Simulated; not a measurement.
# Sc3Al: what a guessed cell relaxes into, part 2 of 2

Aim: relax a trial structure of Sc3Al and see where it ends.

DFT PBE, scalar-relativistic, plane waves, PAW. The steps go on from the part before.

## (4) Spin check on a coarse mesh

The input, input.yaml:

```yaml
crystal:
  lattice:
    - [-2.8799230513, 2.8799230513, 2.8799230513]
    - [2.8799230513, -2.8799230513, 2.8799230513]
    - [2.8799230513, 2.8799230513, -2.8799230513]
  atoms:
    - { symbol: Sc, position: [0.0, 0.5, 0.5], spin: 1.0 }
    - { symbol: Sc, position: [0.5, 0.0, 0.5], spin: 1.0 }
    - { symbol: Sc, position: [0.5, 0.5, 0.0], spin: 1.0 }
    - { symbol: Al, position: [0.0, 0.0, 0.0] }
basis:
  ecutwfc: 420
kpoints:
  mp_grid: { grid: [4, 4, 4] }
hamiltonian:
  xc: pbe
scf:
  occupations: { method: gaussian, width: 0.1 }
  lower_state_search: "off"
output:
  forces: true
  stress: true
  eigenvalues: true
  populations: true
magnetization:
  spin_polarized: true
```

Run with:

```bash
dft run input.yaml --threads 1 --pin off --max-ram 2560MiB --backend cpu --events-out ev --progress --plain --runs-dir out
```

What it wrote, shortened:

```text
[...]
SCF converged after 14 iterations
Magnetization: 2.8776 μB (19.4388 up, 16.5612 down)
Absolute magnetization: 2.8776 μB (∫|ρ↑−ρ↓|, with the PAW one-centre terms)
Spin contamination: 0.0119 ħ² per cell (⟨S²⟩ above its minimum at these occupations)
Per-site moments (μB) at R_I (Å): [(0.6258558609349905, 1.18796825866125), (0.6258558609349903, 1.18796825866125), (0.6258558609349906, 1.18796825866125), (0.02891646532696798, 1.18796825866125)]
Free energy (F): -6943.026642 eV
[...]
E sigma→0 (E₀):  -6943.018629 eV
Entropy (-TS):   -0.016025 eV (-4.006 meV/atom)
Fermi energy:    8.443005 eV
[...]
--- Forces (eV/Å), atoms counted from 1 ---
  atom   1  Sc    -0.00000000    -0.00000000    -0.00000000
  atom   2  Sc     0.00000000     0.00000000    -0.00000000
  atom   3  Sc     0.00000000    -0.00000000     0.00000000
  atom   4  Al    -0.00000000     0.00000000    -0.00000000
[...]
--- Stress (GPa, compression-positive) ---
        0.383269      -0.000000      -0.000000
       -0.000000       0.383269       0.000000
       -0.000000      -0.000000       0.383269
  P = ⅓ Tr σ = 0.3833 GPa (3.833 kbar)
--- Band table (eV; the first three rows and the last of 16) ---
  k-point 0 ↑: bands = ["-41.3480", "-41.2138", "-41.2138", "-20.3300", "-20.3300", "-20.3300", "-19.8534", "-19.8534", "-19.8534", "-19.6622", "-19.6622", "-19.6622", "1.6986", "6.8138", "6.8138", "6.8138", "6.9314", "7.4990", "7.4990", "9.5142", "9.5142", "9.5142", "10.3741", "10.3741"]
[...]
--- Löwdin populations: 4 sites ---
  site symbol       q [e]    m [muB]
     0     Sc     10.6182     0.9292
     1     Sc     10.6182     0.9292
     2     Sc     10.6182     0.9292
     3     Al      3.9100     0.0006
  spilling = 0.006537 (of n_electrons = 36.000000)
```

Wall time 4.8 s (1 thread of Intel Xeon Platinum 8259CL at 2.50GHz (Skylake/Cascade Lake), shared host); peak memory 0.41 GiB.

Per atom:

| atom | moment in the atom's sphere (μB) | Löwdin electrons |
| --- | --- | --- |
| Sc1 | 0.63 | 10.62 |
| Sc2 | 0.63 | 10.62 |
| Sc3 | 0.63 | 10.62 |
| Al4 | 0.03 | 3.91 |

The Löwdin counts miss 0.24 of the 36 electrons, which the atomic orbitals do not span, so they are no charges.

The same cell is solved with trial moments on Sc. The largest site moment that stays is 0.63 μB and the cell's total 2.88 μB. The workflow keeps spin only above 0.25 μB on a site, so spin is kept from here on.

## (5) Final relaxation

The end of the coarse run is made exact in the group found at a tolerance of 0.06 Å and reduced to its primitive cell.

The input, input.yaml:

```yaml
crystal:
  lattice:
    - [-2.8799230513, 2.8799230513, 2.8799230513]
    - [2.8799230513, -2.8799230513, 2.8799230513]
    - [2.8799230513, 2.8799230513, -2.8799230513]
  atoms:
    - { symbol: Sc, position: [0.0, 0.5, 0.5], spin: 0.69 }
    - { symbol: Sc, position: [0.5, 0.0, 0.5], spin: 0.69 }
    - { symbol: Sc, position: [0.5, 0.5, 0.0], spin: 0.69 }
    - { symbol: Al, position: [0.0, 0.0, 0.0] }
basis:
  ecutwfc: 420
kpoints:
  mp_grid: { grid: [12, 12, 12] }
hamiltonian:
  xc: pbe
scf:
  occupations: { method: gaussian, width: 0.1 }
output:
  forces: true
  stress: true
  eigenvalues: true
  populations: true
magnetization:
  spin_polarized: true
relax:
  adjacent_minimum: "off"
  f_tol: 0.01
  max_steps: 80
  cell: { stress_tol: 0.05 }
```

Run with:

```bash
dft run input.yaml --threads 1 --pin off --max-ram 2560MiB --backend cpu --events-out ev --progress --plain --runs-dir out
```

What it wrote, shortened:

```text
Warning: RAYON_NUM_THREADS=1 ignored (pool sized by the plan → 1); use --threads N
[...]
Pseudopotentials: kind: paw
Pseudopotential: Sc, paw, valence charge 11, recommended cutoff 420 eV (normal), Sc.paw
Pseudopotential: Al, paw, valence charge 3, recommended cutoff 420 eV (normal), Al.paw
Functional definition: PBE
[...]
Crystal: 4 atoms, lattice volume = 95.544 Å³
Basis set: ecut = 420 eV, 1865 PW (Γ), exchange–correlation on 72×72×72 points (8 copies of the dense FFT grid, shifted against one another)
Bands: 24, of which v1, the nominal top of the filled ones, is band 18 counted from 1 (17 counted from 0)
Symmetry: 48 space group operations
Space group: Im-3m (ITA 229), of the structure as read, at distance tolerance 4.6e-5 Å
Magnetic group: BNS 229.140 (UNI 1642), of the structure as read, at distance tolerance 4.6e-5 Å
k-points: 72 of 1728
[...]
Starting moments: Σ|m| = 2.07 μB on 3 of 4 sites
[...]
[... band rows left out ...]
[...]
--- Relaxed structure (3 steps of the walk, 3 accepted, 1 SCFs on fresh bases) ---
  F+E_penalty+E_count = -6943.02640989 eV   max|allowed force component| = 1.759e-29 eV/Å   (the final SCF, on the basis selected at the relaxed cell)
  cell:  # Å, volume = 96.3665 Å³
    - [-2.8881649915195697, 2.8881649915195697, 2.8881649915195697]
    - [2.8881649915195697, -2.8881649915195697, 2.8881649915195697]
    - [2.8881649915195697, 2.8881649915195697, -2.8881649915195697]
  atoms:
    - { symbol: Sc, position: [4.559936959563254e-36, 0.5, 0.5] }
    - { symbol: Sc, position: [0.5, 5.762230311132663e-35, 0.5] }
    - { symbol: Sc, position: [0.5, 0.5, 2.1159095249185016e-35] }
    - { symbol: Al, position: [2.3129557751626485e-37, -7.074923552163259e-37, -4.435432844114064e-37] }
--- Löwdin populations: 4 sites ---
  site symbol       q [e]    m [muB]
     0     Sc     10.6242     0.7934
     1     Sc     10.6242     0.7934
     2     Sc     10.6242     0.7934
     3     Al      3.8902     0.0049
  spilling = 0.006591 (of n_electrons = 36.000000)
```

Wall time 87 s (1 thread of Intel Xeon Platinum 8259CL at 2.50GHz (Skylake/Cascade Lake), shared host); peak memory 0.62 GiB.

Step by step:

| step | energy from step 1 (eV/cell) | largest force component (eV/Å) | pressure (GPa) | volume (Å³) |
| --- | --- | --- | --- | --- |
| 1 | 0.0000 | 0.0000 | 0.36 | 95.54 |
| 2 | -0.0007 | 0.0000 | -0.08 | 96.55 |
| 3 | -0.0008 | 0.0000 | 0.00 | 96.37 |
| 4 | -0.0009 | 0.0000 | 0.00 | 96.37 |

Step 1 is the start. Step 4 repeats the geometry before it on a plane-wave basis chosen anew for that cell, so its energy need not be comparable with the rows above.

Lengths and angles in the start's conventional setting:

|  | before | after | change |
| --- | --- | --- | --- |
| a (Å) | 5.760 | 5.776 | +0.3 % |
| b (Å) | 5.760 | 5.776 | +0.3 % |
| c (Å) | 5.760 | 5.776 | +0.3 % |
| volume (Å³/atom) | 23.89 | 24.09 | +0.9 % |
| shortest distance (Å) | 2.880 | 2.888 | +0.3 % |
| space group (0.01 Å) | Im-3m | Im-3m | same |

The run keeps the 48 symmetry operations of the start, so it could not have lowered the symmetry.

Per atom:

| atom | moment in the atom's sphere (μB) | Löwdin electrons |
| --- | --- | --- |
| Sc1 | 0.55 | 10.62 |
| Sc2 | 0.55 | 10.62 |
| Sc3 | 0.55 | 10.62 |
| Al4 | 0.03 | 3.89 |

The Löwdin counts miss 0.24 of the 36 electrons, which the atomic orbitals do not span, so they are no charges.

## (6) Outcome

The summary covers parts 1 to 2. Changes of volume or cell count from the first structure of part 1.

```
                              quantity                                                                      value
symmetry at the end (tolerance 0.05 Å)                                                space group Im-3m (No. 229)
                     conventional cell  a = 5.776 Å, b = 5.776 Å, c = 5.776 Å, α = 90.00°, β = 90.00°, γ = 90.00°
                                volume                                                              24.09 Å³/atom
              energy over the elements                                                              +0.48 eV/atom
                       gap on the mesh                                                               none (metal)
                          total moment                                                               2.44 μB/cell
```

In words: The space group Im-3m (No. 229) is kept, and the volume per atom grows by 17.6 % from the first guess. With a positive formation energy it can't be a ground state. No finished test with a distortion of lower symmetry is shown, so the end may be a saddle point. Other magnetic orders were not searched.
